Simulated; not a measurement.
# CaO3: one candidate structure, part 2 of 4

Where does CaO3 go from the start given, Cu3Au (L1_2) type (Pm-3m, No. 221)?

DFT PBE, scalar-relativistic, plane waves, PAW. The steps go on from the part before.

**3. Coarse relaxation**

input.yaml

```yaml
crystal:
  lattice:
    - [3.6767037745, 0.0, 0.0]
    - [0.0, 3.6767037745, 0.0]
    - [0.0, 0.0, 3.6767037745]
  atoms:
    - { symbol: Ca, position: [0.0, 0.0, 0.0] }
    - { symbol: O, position: [0.0, 0.5, 0.5], spin: 1.46 }
    - { symbol: O, position: [0.5, 0.0, 0.5], spin: 1.46 }
    - { symbol: O, position: [0.5, 0.5, 0.0], spin: 1.46 }
basis:
  ecutwfc: 420
kpoints:
  mp_grid: { grid: [6, 6, 6] }
hamiltonian:
  xc: pbe
scf:
  occupations: { method: gaussian, width: 0.1 }
  lower_state_search: "off"
output:
  forces: true
  stress: true
  eigenvalues: true
  populations: true
magnetization:
  spin_polarized: true
relax:
  adjacent_minimum: "off"
  f_tol: 0.04
  max_steps: 70
  cell: { stress_tol: 0.4 }
```

The run is started by

```bash
> dft run input.yaml --threads 1 --pin off --max-ram 2560MiB --backend cpu --events-out ev --progress --plain --runs-dir out
```

Output:

```text
Warning: RAYON_NUM_THREADS=1 ignored (pool sized by the plan → 1); use --threads N
Engine: dft, aarch64-unknown-linux-gnu
Pseudopotentials: kind: paw
Pseudopotential: Ca, paw, valence charge 10, recommended cutoff 420 eV (normal), Ca.paw
Pseudopotential: O, paw, valence charge 6, recommended cutoff 420 eV (normal), O.paw
Functional definition: PBE
  parameter kappa = 0.804
  parameter beta = 0.06672455060314922
  exchange = pbe_x(kappa = kappa, mu = beta*pi^2/3)
  correlation = pbe_c(beta = beta)
Crystal: 4 atoms, lattice volume = 49.702 Å³
Basis set: ecut = 420 eV, 949 PW (Γ), exchange–correlation on 50×50×50 points (8 copies of the dense FFT grid, shifted against one another)
Bands: 21, of which v1, the nominal top of the filled ones, is band 14 counted from 1 (13 counted from 0)
Symmetry: 48 space group operations
Space group: Pm-3m (ITA 221), of the structure as read, at distance tolerance 3.7e-5 Å
Magnetic group: BNS 221.92 (UNI 1594), of the structure as read, at distance tolerance 3.7e-5 Å
k-points: 20 of 216
Non-local potential: Ca, projectors of the file, l = 0: 3, l = 1: 2, l = 2: 2
Non-local potential: O, projectors of the file, l = 0: 2, l = 1: 2, l = 2: 1
PAW form: soft (Blöchl's): semilocal exchange-correlation on the pseudo side does not see the compensation charge
PAW one-centre angular grid: Ca, 110 points (default); XC on 64 Gauss nodes
PAW one-centre angular grid: O, 110 points (default); XC on 64 Gauss nodes
Initial density: superposition of atomic densities (chi_scale 0.1, normalization cell, long waves kept (reshape's long-wave potential 0.00 eV rms))
Starting moments: Σ|m| = 4.38 μB on 3 of 4 sites
Initial wavefunctions: pseudopotential atomic-orbital guess
Functional: x = pbe(κ = 0.804, μ = 0.2195149727645171), c = pbe(β = 0.06672455060314922)
SCF iter   1: F=—  HF=-3516.347727 eV  |F-HF|=—  |Δ(HF+E_count)|=         —  Δρ=6.32e-2 (↑6.04e-2 ↓6.32e-2)  dr2=9.33e0  dr2_m=1.77e-1  M=3.433 μB ∫|m|=3.759 μB  β_m=0.30  ethr=3.10e-3  ⟨swp⟩=7.1  Hψ=4777  notcnv=0
preconditioner: auto → Kerker (q_TF=auto, 2.479 Å⁻¹)  [metal: Δε(μ)=0.017 eV  Ē_g=13.516 eV  σ=0.100 eV  W_gap=0.10  n_scr=18 (ndim 8)  ℏωp=26.9 eV  f_vac=0.000  D(μ)=4.74/eV (n_scr^D=56)]
spin=Collinear: Kerker preconditioning applied to the charge; magnetization (m = ρ↑ − ρ↓) channel mixes plain (no charge-response kernel on spin).
SCF iter   2: F=—  HF=-3514.736533 eV  |F-HF|=—  |Δ(HF+E_count)|=    1.61e0  Δρ=3.99e-2 (↑2.53e-2 ↓3.99e-2)  dr2=2.80e0  dr2_m=1.43e-1  M=3.900 μB ∫|m|=4.067 μB  β_m=1.00  ethr=3.10e-3  ⟨swp⟩=3.5  Hψ=1951  notcnv=0  defer=70
SCF iter   3: F=—  HF=-3514.027119 eV  |F-HF|=—  |Δ(HF+E_count)|=   7.09e-1  Δρ=1.57e-2 (↑1.57e-2 ↓1.51e-2)  dr2=6.80e-1  dr2_m=1.90e-2  M=4.000 μB ∫|m|=4.132 μB  β_m=1.00  ethr=3.10e-3  ⟨swp⟩=3.1  Hψ=1666  notcnv=0  defer=70
SCF iter   4: F=—  HF=-3513.862462 eV  |F-HF|=—  |Δ(HF+E_count)|=   1.65e-1  Δρ=1.70e-2 (↑1.70e-2 ↓1.67e-2)  dr2=4.11e-1  dr2_m=1.34e-3  M=4.000 μB ∫|m|=4.084 μB  β_m=1.00  ethr=2.43e-3  ⟨swp⟩=3.7  Hψ=1928  notcnv=0  defer=70
SCF iter   5: F=—  HF=-3513.764720 eV  |F-HF|=—  |Δ(HF+E_count)|=   9.77e-2  Δρ=6.10e-3 (↑6.10e-3 ↓4.49e-3)  dr2=3.26e-2  dr2_m=1.51e-3  M=4.000 μB ∫|m|=4.096 μB  β_m=1.00  ethr=1.47e-3  ⟨swp⟩=3.3  Hψ=1732  notcnv=0  defer=68
SCF iter   6: F=—  HF=-3513.782249 eV  |F-HF|=—  |Δ(HF+E_count)|=   1.75e-2  Δρ=3.46e-3 (↑3.46e-3 ↓3.32e-3)  dr2=2.82e-2  dr2_m=6.33e-5  M=4.000 μB ∫|m|=4.104 μB  β_m=1.00  ethr=1.17e-4  ⟨swp⟩=2.0  Hψ=1613  notcnv=0  defer=68
SCF iter   7: F=—  HF=-3513.779277 eV  |F-HF|=—  |Δ(HF+E_count)|=   2.97e-3  Δρ=9.32e-4 (↑9.32e-4 ↓9.21e-4)  dr2=1.08e-3  dr2_m=2.19e-5  M=4.000 μB ∫|m|=4.100 μB  β_m=0.30  ethr=1.01e-4  ⟨swp⟩=2.2  Hψ=1424  notcnv=0  defer=68
Mixer restart at iter 7: flushing history
spin-set hold released at iteration 7 (site moments contracting): the magnetisation degrees of freedom join the quasi-Newton model from the next iteration; the mixer history was flushed
SCF iter   8: F=—  HF=-3513.782638 eV  |F-HF|=—  |Δ(HF+E_count)|=   3.36e-3  Δρ=7.40e-4 (↑7.40e-4 ↓7.26e-4)  dr2=7.88e-4  dr2_m=1.32e-5  M=4.000 μB ∫|m|=4.100 μB  β_m=0.65  ethr=3.85e-6  ⟨swp⟩=1.1  Hψ=821  notcnv=0  defer=68
SCF iter   9: F=—  HF=-3513.786331 eV  |F-HF|=—  |Δ(HF+E_count)|=   3.69e-3  Δρ=2.20e-4 (↑1.93e-4 ↓2.20e-4)  dr2=1.56e-4  dr2_m=2.00e-6  M=4.000 μB ∫|m|=4.102 μB  β_m=0.82  ethr=2.81e-6  ⟨swp⟩=2.0  Hψ=1320  notcnv=0  defer=68
SCF iter  10: F=—  HF=-3513.786390 eV  |F-HF|=—  |Δ(HF+E_count)|=   5.88e-5  Δρ=1.02e-4 (↑9.94e-5 ↓1.02e-4)  dr2=2.96e-5  dr2_m=3.34e-7  M=4.000 μB ∫|m|=4.102 μB  β_m=0.91  ethr=5.58e-7  ⟨swp⟩=2.5  Hψ=1140  notcnv=0  defer=68
SCF iter  11: F=—  HF=-3513.786386 eV  |F-HF|=—  |Δ(HF+E_count)|=   4.42e-6  Δρ=5.23e-5 (↑4.20e-5 ↓5.23e-5)  dr2=2.74e-6  dr2_m=4.11e-7  M=4.000 μB ∫|m|=4.102 μB  β_m=0.96  ethr=1.06e-7  ⟨swp⟩=2.0  Hψ=1153  notcnv=0  defer=66
SCF iter  12: F=—  HF=-3513.786386 eV  |F-HF|=—  |Δ(HF+E_count)|=   2.16e-7  Δρ=1.86e-5 (↑1.31e-5 ↓1.86e-5)  dr2=2.65e-7  dr2_m=2.76e-8  M=4.000 μB ∫|m|=4.102 μB  β_m=0.98  ethr=9.78e-9  ⟨swp⟩=2.0  Hψ=1096  notcnv=0  defer=66
iter 13 did not close the SCF: its close was put off until two iterations running show no level that it waits for move by more than its bar (scf_convergence_deferred on its scf_iter line)
SCF iter  13: F=-3513.786386 eV  HF=-3513.786386 eV  |F-HF|=1.67e-10  |Δ(HF+E_count)|=   9.87e-9  Δρ=1.98e-6 (↑1.73e-6 ↓1.98e-6)  dr2=7.60e-9  dr2_m=1.04e-10  M=4.000 μB ∫|m|=4.102 μB  β_m=0.99  ethr=3.57e-10  ⟨swp⟩=9.4  Hψ=3695  notcnv=0
iter 14 did not close the SCF: its close was put off until two iterations running show no level that it waits for move by more than its bar (scf_convergence_deferred on its scf_iter line)
SCF iter  14: F=-3513.786386 eV  HF=-3513.786386 eV  |F-HF|=2.03e-10  |Δ(HF+E_count)|=   2.34e-9  Δρ=5.60e-7 (↑5.30e-7 ↓5.60e-7)  dr2=3.77e-10  dr2_m=1.87e-11  M=4.000 μB ∫|m|=4.102 μB  β_m=0.99  ethr=2.72e-11  ⟨swp⟩=1.2  Hψ=2269  notcnv=0
SCF iter  15: F=-3513.786386 eV  HF=-3513.786386 eV  |F-HF|=9.09e-12  |Δ(HF+E_count)|=  2.45e-10  Δρ=1.30e-7 (↑7.09e-8 ↓1.30e-7)  dr2=1.25e-11  dr2_m=1.48e-12  M=4.000 μB ∫|m|=4.102 μB  ethr=1.35e-12  ⟨swp⟩=1.0  Hψ=2306  notcnv=0
SCF 1 converged in 15 iterations: F = -3513.786386 eV  dr2 = 1.25e-11
relax step   1: F+E_penalty+E_count = -3513.78638590 eV  Δ(F+E_penalty+E_count) = +0.000e0 eV  max|allowed force component| = 6.344e-29 eV/Å  Δτ_max = 0.0000 Å  P = -4.859 GPa  Ω = 49.702 Å³  (15 SCF iters, dr2 threshold 1.00e-7 eV, accepted)
Crystal: 4 atoms, lattice volume = 46.151 Å³
Basis set: ecut = 420 eV, 895 PW (Γ), exchange–correlation on 50×50×50 points (8 copies of the dense FFT grid, shifted against one another)
Initial density: handed on by an earlier stage of this run
Starting moments: Σ|m| = 4.38 μB on 3 of 4 sites; this step starts from the density that it was given
Initial wavefunctions: those handed on with the density
iter 1 solved again at ethr=9.23e-5 eV; its pass at ethr=3.10e-3 eV (dr2=2.58e-2 eV) is discarded
SCF iter   1: F=—  HF=-3513.858296 eV  |F-HF|=—  |Δ(HF+E_count)|=         —  Δρ=3.27e-3 (↑2.36e-3 ↓3.27e-3)  dr2=2.59e-2  dr2_m=9.51e-4  M=4.000 μB ∫|m|=4.088 μB  β_m=0.30  ethr=9.23e-5  ⟨swp⟩=1.0  Hψ=4263  notcnv=0
preconditioner: auto → Kerker (q_TF=auto, 2.510 Å⁻¹)  [metal: Δε(μ)=0.077 eV  Ē_g=15.387 eV  σ=0.100 eV  W_gap=0.41  n_scr=18 (ndim 8)  ℏωp=27.9 eV  f_vac=0.000  D(μ)=1.43/eV (n_scr^D=6)]
spin=Collinear: Kerker preconditioning applied to the charge; magnetization (m = ρ↑ − ρ↓) channel mixes plain (no charge-response kernel on spin).
SCF iter   2: F=—  HF=-3513.854776 eV  |F-HF|=—  |Δ(HF+E_count)|=   3.52e-3  Δρ=2.45e-3 (↑2.00e-3 ↓2.45e-3)  dr2=1.71e-2  dr2_m=5.39e-4  M=4.000 μB ∫|m|=4.088 μB  β_m=0.63  ethr=9.23e-5  ⟨swp⟩=1.0  Hψ=840  notcnv=0
SCF iter   3: F=—  HF=-3513.847916 eV  |F-HF|=—  |Δ(HF+E_count)|=   6.86e-3  Δρ=6.41e-4 (↑6.21e-4 ↓6.41e-4)  dr2=1.39e-3  dr2_m=1.68e-5  M=4.000 μB ∫|m|=4.089 μB  β_m=0.78  ethr=6.09e-5  ⟨swp⟩=2.2  Hψ=1597  notcnv=0
SCF iter   4: F=—  HF=-3513.847566 eV  |F-HF|=—  |Δ(HF+E_count)|=   3.50e-4  Δρ=3.75e-4 (↑1.85e-4 ↓3.75e-4)  dr2=7.50e-5  dr2_m=1.69e-5  M=4.000 μB ∫|m|=4.088 μB  β_m=0.89  ethr=4.97e-6  ⟨swp⟩=2.0  Hψ=1296  notcnv=0
SCF iter   5: F=—  HF=-3513.847645 eV  |F-HF|=—  |Δ(HF+E_count)|=   7.92e-5  Δρ=8.58e-5 (↑6.65e-5 ↓8.58e-5)  dr2=4.33e-6  dr2_m=8.50e-7  M=4.000 μB ∫|m|=4.088 μB  β_m=0.94  ethr=2.68e-7  ⟨swp⟩=2.0  Hψ=1150  notcnv=0
SCF iter   6: F=-3513.847654 eV  HF=-3513.847653 eV  |F-HF|=3.98e-7  |Δ(HF+E_count)|=   8.21e-6  Δρ=1.23e-5 (↑1.16e-5 ↓1.23e-5)  dr2=1.94e-7  dr2_m=8.53e-9  M=4.000 μB ∫|m|=4.088 μB  ethr=1.43e-9  ⟨swp⟩=2.8  Hψ=3070  notcnv=0
SCF 2 converged in 6 iterations: F = -3513.847654 eV  dr2 = 1.94e-7
relax step   2: F+E_penalty+E_count = -3513.84765382 eV  Δ(F+E_penalty+E_count) = -6.127e-2 eV  max|allowed force component| = 2.321e-29 eV/Å  Δτ_max = 0.0000 Å  P = +1.285 GPa  Ω = 46.151 Å³  energy of the carried Pulay correction = +1.763e-2 eV  (6 SCF iters, dr2 threshold 4.00e-7 eV, accepted)
Crystal: 4 atoms, lattice volume = 46.851 Å³
Basis set: ecut = 420 eV, 925 PW (Γ), exchange–correlation on 50×50×50 points (8 copies of the dense FFT grid, shifted against one another)
iter 1 solved again at ethr=3.87e-6 eV; its pass at ethr=3.10e-3 eV (dr2=1.08e-3 eV) is discarded
SCF iter   1: F=—  HF=-3513.847063 eV  |F-HF|=—  |Δ(HF+E_count)|=         —  Δρ=6.58e-4 (↑4.91e-4 ↓6.58e-4)  dr2=1.09e-3  dr2_m=4.19e-5  M=4.000 μB ∫|m|=4.090 μB  β_m=0.30  ethr=3.87e-6  ⟨swp⟩=1.6  Hψ=4261  notcnv=0
preconditioner: auto → Kerker (q_TF=auto, 2.504 Å⁻¹)  [metal: Δε(μ)=0.082 eV  Ē_g=15.452 eV  σ=0.100 eV  W_gap=0.43  n_scr=18 (ndim 8)  ℏωp=27.7 eV  f_vac=0.000  D(μ)=1.48/eV (n_scr^D=6)]
spin=Collinear: Kerker preconditioning applied to the charge; magnetization (m = ρ↑ − ρ↓) channel mixes plain (no charge-response kernel on spin).
SCF iter   2: F=—  HF=-3513.846918 eV  |F-HF|=—  |Δ(HF+E_count)|=   1.45e-4  Δρ=4.99e-4 (↑4.18e-4 ↓4.99e-4)  dr2=7.33e-4  dr2_m=2.38e-5  M=4.000 μB ∫|m|=4.090 μB  β_m=0.60  ethr=3.87e-6  ⟨swp⟩=1.0  Hψ=840  notcnv=0
SCF iter   3: F=—  HF=-3513.846623 eV  |F-HF|=—  |Δ(HF+E_count)|=   2.94e-4  Δρ=1.33e-4 (↑1.31e-4 ↓1.33e-4)  dr2=6.75e-5  dr2_m=6.11e-7  M=4.000 μB ∫|m|=4.090 μB  β_m=0.77  ethr=2.62e-6  ⟨swp⟩=2.7  Hψ=1357  notcnv=0
SCF iter   4: F=—  HF=-3513.846609 eV  |F-HF|=—  |Δ(HF+E_count)|=   1.45e-5  Δρ=7.92e-5 (↑3.79e-5 ↓7.92e-5)  dr2=3.29e-6  dr2_m=7.52e-7  M=4.000 μB ∫|m|=4.090 μB  β_m=0.88  ethr=2.41e-7  ⟨swp⟩=2.3  Hψ=1367  notcnv=0
SCF iter   5: F=-3513.846613 eV  HF=-3513.846612 eV  |F-HF|=3.30e-7  |Δ(HF+E_count)|=   3.84e-6  Δρ=1.77e-5 (↑1.49e-5 ↓1.77e-5)  dr2=2.14e-7  dr2_m=3.62e-8  M=4.000 μB ∫|m|=4.090 μB  ethr=1.43e-9  ⟨swp⟩=2.5  Hψ=2853  notcnv=0
SCF 3 converged in 5 iterations: F = -3513.846613 eV  dr2 = 2.14e-7
relax step   3: F+E_penalty+E_count = -3513.84661277 eV  Δ(F+E_penalty+E_count) = +1.041e-3 eV  max|allowed force component| = 1.816e-30 eV/Å  Δτ_max = 0.0000 Å  P = -0.108 GPa  Ω = 46.851 Å³  energy of the carried Pulay correction = +1.405e-2 eV  (5 SCF iters, dr2 threshold 4.00e-7 eV, accepted)
[... 11 lines left out ...]
relax step   4: F+E_penalty+E_count = -3513.83662459 eV  Δ(F+E_penalty+E_count) = +9.988e-3 eV  max|allowed force component| = 3.398e-30 eV/Å  Δτ_max = 0.0000 Å  P = -0.520 GPa  Ω = 46.851 Å³  stress off target by 5.20e-1 GPa  SCF on the basis re-selected at this cell (its energy is not comparable with the rows above)  (6 SCF iters)
[... 11 lines left out ...]
relax step   5: F+E_penalty+E_count = -3513.83837252 eV  Δ(F+E_penalty+E_count) = -1.748e-3 eV  max|allowed force component| = 3.065e-30 eV/Å  Δτ_max = 0.0000 Å  P = -0.008 GPa  Ω = 46.586 Å³  energy of the carried Pulay correction = +1.309e-3 eV  (5 SCF iters, dr2 threshold 4.00e-7 eV, accepted)
iter 1 solved again at ethr=1.32e-6 eV; its pass at ethr=3.10e-3 eV (dr2=3.70e-4 eV) is discarded
SCF iter   1: F=—  HF=-3513.837022 eV  |F-HF|=—  |Δ(HF+E_count)|=         —  Δρ=4.07e-5 (↑4.07e-5 ↓1.70e-5)  dr2=2.70e-7  dr2_m=7.55e-8  M=4.000 μB ∫|m|=4.090 μB  β_m=0.30  ethr=1.32e-6  ⟨swp⟩=2.4  Hψ=6422  notcnv=0
eigensolver tolerance schedule: the retry pair's looser diagonalisation over-reported the residual by 1369.41 of it (diagonalisation noise at 1.40 of the residual, at the tolerance the schedule requests for it); recorded, not acted on — ethr = c·dr2/N_el stays at c = 1.0e-1
preconditioner: auto → Kerker (q_TF=auto, 2.506 Å⁻¹)  [metal: Δε(μ)=0.081 eV  Ē_g=15.454 eV  σ=0.100 eV  W_gap=0.42  n_scr=18 (ndim 8)  ℏωp=27.7 eV  f_vac=0.000  D(μ)=1.46/eV (n_scr^D=6)]
spin=Collinear: Kerker preconditioning applied to the charge; magnetization (m = ρ↑ − ρ↓) channel mixes plain (no charge-response kernel on spin).
SCF iter   2: F=—  HF=-3513.837022 eV  |F-HF|=—  |Δ(HF+E_count)|=   2.93e-7  Δρ=2.71e-5 (↑2.71e-5 ↓1.15e-5)  dr2=1.03e-7  dr2_m=3.59e-8  M=4.000 μB ∫|m|=4.090 μB  β_m=0.55  ethr=9.63e-10  ⟨swp⟩=2.3  Hψ=1378  notcnv=0
SCF iter   3: F=—  HF=-3513.837022 eV  |F-HF|=—  |Δ(HF+E_count)|=   2.03e-7  Δρ=5.25e-6 (↑5.25e-6 ↓3.35e-6)  dr2=1.06e-8  dr2_m=1.31e-9  M=4.000 μB ∫|m|=4.090 μB  β_m=0.71  ethr=3.68e-10  ⟨swp⟩=2.0  Hψ=1231  notcnv=0
SCF iter   4: F=-3513.837022 eV  HF=-3513.837022 eV  |F-HF|=1.38e-9  |Δ(HF+E_count)|=   1.70e-8  Δρ=8.82e-7 (↑6.86e-7 ↓8.82e-7)  dr2=1.25e-9  dr2_m=3.35e-11  M=4.000 μB ∫|m|=4.090 μB  ethr=9.14e-12  ⟨swp⟩=4.0  Hψ=2274  notcnv=0
SCF 6 converged in 4 iterations: F = -3513.837022 eV  dr2 = 1.25e-9
relax step   6: F+E_penalty+E_count = -3513.83702186 eV  Δ(F+E_penalty+E_count) = +1.351e-3 eV  max|allowed force component| = 7.016e-30 eV/Å  Δτ_max = 0.0000 Å  P = -0.040 GPa  Ω = 46.586 Å³  stress off target by 3.97e-2 GPa  SCF on the basis re-selected at this cell (its energy is not comparable with the rows above)  (4 SCF iters)
basis re-selected at this cell: Δ(F+E_penalty+E_count) = +1.351e-3 eV, ΔP = -0.031 GPa vs the last step (what re-selecting the basis moved, of the pressure what is left beyond the Pulay correction that the steps carried, after the strain that the cell walked since its last selection, with what the two solves' SCF thresholds leave and, on support functions, any second-order correction that the steps lacked; it is no measure of the basis error at this ecutwfc). This SCF's stress stands 3.97e-2 GPa from its target on what of the cell is left free (relax.cell.stress_tol is 4.00e-1 GPa) and its largest allowed force component is 7.02e-30 eV/Å (relax.f_tol is 4.00e-2 eV/Å): within both
SCF converged after 4 iterations
Magnetization: 4.0000 μB (16.0000 up, 12.0000 down)
Absolute magnetization: 4.0896 μB (∫|ρ↑−ρ↓|, with the PAW one-centre terms)
Spin contamination: 0.0223 ħ² per cell (⟨S²⟩ above its minimum at these occupations)
Per-site moments (μB) at R_I (Å): [(-0.02070367117527267, 1.0495305095853242), (1.324574193556331, 1.0495305095853242), (1.3245741935563313, 1.0495305095853242), (1.3245741935563324, 1.0495305095853242)]
Free energy (F): -3513.837022 eV
Harris-Foulkes:  -3513.837022 eV  (|F-HF|=1.38e-9)
Internal energy: -3513.829720 eV  (E = F + TS)
E sigma→0 (E₀):  -3513.833371 eV
Entropy (-TS):   -0.007302 eV (-1.825 meV/atom)
Fermi energy:    5.572132 eV
--- Per-component energies (eV) ---
  E_band       = -155.272051
  E_kinetic    = 787.742319
  E_local      = -1414.797796  (includes V_loc(G=0)·N_el)
  E_nonlocal   = 211.177068
  E_hartree    = 438.601586
  E_xc         = -354.288134
  E_vxc        = -447.712629  (∫ρ·V_xc dr)
  E_paw        = -1330.014007  (= ΣΔE_a)
  E_vpaw       = -168.890749  (= ΣTr[D̂ρ^β])
  E_aug_tail   = 0.006880  (compensation charges beyond the density's cutoff)
  E_ewald      = -1852.257636
  E_smearing   = -0.007302  (= −TS)
  E_closure    = -0.000000  (closes the sum)
  Σ components = -3513.837022   (vs F -3513.837022, Δ=0.00e0)
--- Forces (eV/Å), atoms counted from 1 ---
  atom   1  Ca    -0.00000000     0.00000000     0.00000000
  atom   2  O     -0.00000000    -0.00000000     0.00000000
  atom   3  O      0.00000000    -0.00000000     0.00000000
  atom   4  O     -0.00000000    -0.00000000     0.00000000
  max |Σ_I F_I| component: 5.36e-30 eV/Å
--- Stress (GPa, compression-positive) ---
       -0.039664       0.000000       0.000000
        0.000000      -0.039664       0.000000
        0.000000       0.000000      -0.039664
  P = ⅓ Tr σ = -0.0397 GPa (-0.397 kbar)
--- Band table (eV; the first three rows and the last of 40) ---
  k-point 0 ↑: bands = ["-32.1294", "-13.1018", "-13.1018", "-13.1018", "-13.0296", "-10.8568", "-10.8568", "1.7631", "1.7631", "1.7631", "3.9664", "3.9664", "3.9664", "5.1002", "5.1002", "5.1002", "11.6592", "11.6592", "13.4693", "13.4693", "13.4693"]
  k-point 1 ↑: bands = ["-32.1245", "-13.5821", "-13.0927", "-13.0927", "-12.5171", "-10.9110", "-10.8406", "1.8210", "1.8210", "1.8680", "3.7384", "3.8424", "3.8424", "4.7418", "4.9968", "4.9968", "12.0357", "12.0531", "13.5171", "13.7876", "13.7876"]
  k-point 2 ↑: bands = ["-32.1146", "-13.9620", "-13.0744", "-13.0744", "-12.0001", "-11.0949", "-10.8079", "1.9446", "1.9446", "2.2131", "3.3289", "3.6103", "3.6103", "3.9370", "4.7823", "4.7823", "12.8116", "12.9130", "13.6159", "14.4397", "14.4397"]
  k-point 19 ↓: bands = ["-32.1016", "-13.2895", "-13.2895", "-13.2895", "-9.3396", "-9.3396", "-9.3396", "2.5011", "3.2685", "3.2685", "3.2685", "7.1844", "7.1844", "7.1844", "8.1242", "8.1242", "13.4887", "13.4887", "13.4887", "14.5147", "14.5147"]
--- Relaxed structure (4 steps of the walk, 4 accepted, 2 SCFs on fresh bases) ---
  F+E_penalty+E_count = -3513.83702186 eV   max|allowed force component| = 7.016e-30 eV/Å   (the final SCF, on the basis selected at the relaxed cell)
  cell:  # Å, volume = 46.5863 Å³
    - [3.5982067412846326, 1.6771639932372177e-33, -7.0617431294198645e-34]
    - [1.0432120532097526e-33, 3.5982067412846326, -3.209883240645393e-34]
    - [-1.2197556314452493e-33, -2.5679065925163143e-34, 3.5982067412846326]
  atoms:
    - { symbol: Ca, position: [-4.8016807734211417e-35, 9.603361546822138e-35, 4.365164339465375e-36] }
    - { symbol: O, position: [1.7897173791803567e-34, 0.5, 0.5] }
    - { symbol: O, position: [0.5, -1.4841558754183167e-34, 0.5] }
    - { symbol: O, position: [0.5, 0.5, 4.365164339471305e-36] }
--- Löwdin populations: 4 sites ---
  site symbol       q [e]    m [muB]
     0     Ca      8.3126    -0.0245
     1      O      6.4893     1.3597
     2      O      6.4893     1.3597
     3      O      6.4893     1.3597
  spilling = 0.007842 (of n_electrons = 28.000000)
```

Wall time 15 s (1 thread of Arm Neoverse V2, shared host); peak memory 0.29 GiB.

Step by step:

```
step  energy from step 1 (eV/cell)  largest force component (eV/Å)  pressure (GPa)  volume (Å³)
   1                        0.0000                          0.0000           -4.86        49.70
   2                       -0.0613                          0.0000            1.29        46.15
   3                       -0.0602                          0.0000           -0.11        46.85
   4                       -0.0502                          0.0000           -0.52        46.85
   5                       -0.0520                          0.0000           -0.01        46.59
   6                       -0.0506                          0.0000           -0.04        46.59
```

Step 1 is the start. Steps 4, 6 each repeat the geometry before them on a plane-wave basis chosen anew, so the energy can jump there without any move. The walk judges its steps with a correction for the finite basis (Pulay term) that this column leaves out, so accepted steps can climb here and lower ones be refused.

|  | before | after | change |
| --- | --- | --- | --- |
| a (Å) | 3.677 | 3.598 | -2.1 % |
| b (Å) | 3.677 | 3.598 | -2.1 % |
| c (Å) | 3.677 | 3.598 | -2.1 % |
| volume (Å³/atom) | 12.43 | 11.65 | -6.3 % |
| shortest distance (Å) | 2.600 | 2.544 | -2.1 % |
| space group (0.01 Å) | Pm-3m | Pm-3m | same |

The run keeps the 48 symmetry operations of the start, so it could not have lowered the symmetry.

By site:

```csv
atom,moment in the atom's sphere (μB),Löwdin electrons
Ca1,-0.02,8.31
O2,1.32,6.49
O3,1.32,6.49
O4,1.32,6.49
```

The Löwdin counts miss 0.22 of the 28 electrons, which the atomic orbitals do not span, so they are no charges.

(Continued in part 3 of 4.)
